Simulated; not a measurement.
# CH6AlNO: the cost of one run

Program: an electronic-structure code, Gaussian basis. Level of theory: PBE0-D4/def2-SVP. These are calculated values, not measurements.

16 further runs of the same task are left out: 16 set aside as unsound or not needed.

## (1) The starting structure

The first end: 10 atoms, charge 0, spin multiplicity 1.

Atoms are counted from 1 here; the program's logs count them from 0.

Bond lengths: Al1–N2 1.766 Å, Al1–O3 1.685 Å, Al1–H6 1.572 Å, N2–H7 1.007 Å, N2–H8 1.007 Å, O3–C4 1.393 Å, C4–H5 1.098 Å, C4–H9 1.096 Å, C4–H10 1.096 Å. Angles: N2–Al1–O3 120.9°, N2–Al1–H6 120.8°, O3–Al1–H6 118.3°, Al1–N2–H7 126.4°, Al1–N2–H8 123.6°, H7–N2–H8 110.1°, Al1–O3–C4 136.7°, O3–C4–H5 112.9°, O3–C4–H9 110.3°, O3–C4–H10 110.3°, H5–C4–H9 107.7°, H5–C4–H10 107.7°, H9–C4–H10 107.7°.

As a file:

```
Al   -0.4358    1.0625    0.5564
N     1.2434    1.4800    0.2024
O    -1.0558   -0.4503    0.1473
C    -0.5795   -1.6103   -0.4598
H     0.4800   -1.5418   -0.7408
H    -1.3902    2.0933    1.2623
H     1.9240    0.8883   -0.2448
H     1.6558    2.3703    0.4297
H    -0.6901   -2.4654    0.2161
H    -1.1519   -1.8267   -1.3686
```

The second end:

```mol
CH6AlNO
  3D, bonds by distance, orders not assigned

 10 10  0  0  0  0  0  0  0  0999 V2000
   -0.6974    0.3784    0.4940 Al  0  0
    1.1681    0.9560   -0.0638 N   0  0
   -1.1768   -0.3930   -0.9939 O   0  0
   -0.8199   -1.4401   -0.0224 C   0  0
    1.2459    0.4707   -0.9559 H   0  0
   -1.2738    1.5704    1.3601 H   0  0
    1.2883    1.9502   -0.2290 H   0  0
    1.9213    0.6431    0.5392 H   0  0
   -1.6714   -2.0748    0.2335 H   0  0
    0.0158   -2.0609   -0.3618 H   0  0
  1  2  8  0
  1  3  8  0
  1  4  8  0
  1  6  8  0
  2  5  8  0
  2  7  8  0
  2  8  8  0
  3  4  8  0
  4  9  8  0
  4 10  8  0
M  END
```

## (2) The band at PBE0-D4/def2-SVP

neb/in.yaml

```yaml
crystal:
  periodic: [false, false, false]
  atoms:
    - {symbol: Al, position_ang: [-0.435837, 1.062461, 0.556398]}
    - {symbol: N, position_ang: [1.243443, 1.480020, 0.202435]}
    - {symbol: O, position_ang: [-1.055820, -0.450336, 0.147279]}
    - {symbol: C, position_ang: [-0.579465, -1.610305, -0.459814]}
    - {symbol: H, position_ang: [0.479994, -1.541763, -0.740821]}
    - {symbol: H, position_ang: [-1.390195, 2.093304, 1.262266]}
    - {symbol: H, position_ang: [1.923997, 0.888333, -0.244846]}
    - {symbol: H, position_ang: [1.655820, 2.370274, 0.429716]}
    - {symbol: H, position_ang: [-0.690058, -2.465412, 0.216088]}
    - {symbol: H, position_ang: [-1.151879, -1.826675, -1.368602]}
basis:
  gaussian: {orbitals: def2-SVP}
hamiltonian: {xc: pbe0, dispersion: d4}
neb:
  images: 5
  climbing: true
  max_iterations: 40
  initial_path: idpp
  final_atoms:
    - {symbol: Al, position_ang: [-0.697434, 0.378393, 0.494031]}
    - {symbol: N, position_ang: [1.168064, 0.955964, -0.063829]}
    - {symbol: O, position_ang: [-1.176844, -0.393025, -0.993851]}
    - {symbol: C, position_ang: [-0.819945, -1.440074, -0.022418]}
    - {symbol: H, position_ang: [1.245933, 0.470670, -0.955865]}
    - {symbol: H, position_ang: [-1.273788, 1.570384, 1.360091]}
    - {symbol: H, position_ang: [1.288328, 1.950166, -0.229034]}
    - {symbol: H, position_ang: [1.921263, 0.643108, 0.539233]}
    - {symbol: H, position_ang: [-1.671384, -2.074802, 0.233520]}
    - {symbol: H, position_ang: [0.015808, -2.060884, -0.361776]}
```

Launch:

```bash
$ dft run in.yaml --threads 4 --pin off --events-out ev --progress --plain --max-ram 9574MiB
```

**Question.** How long does this run take on 4 threads of Arm Neoverse V1, shared host?

About 2.1 min.
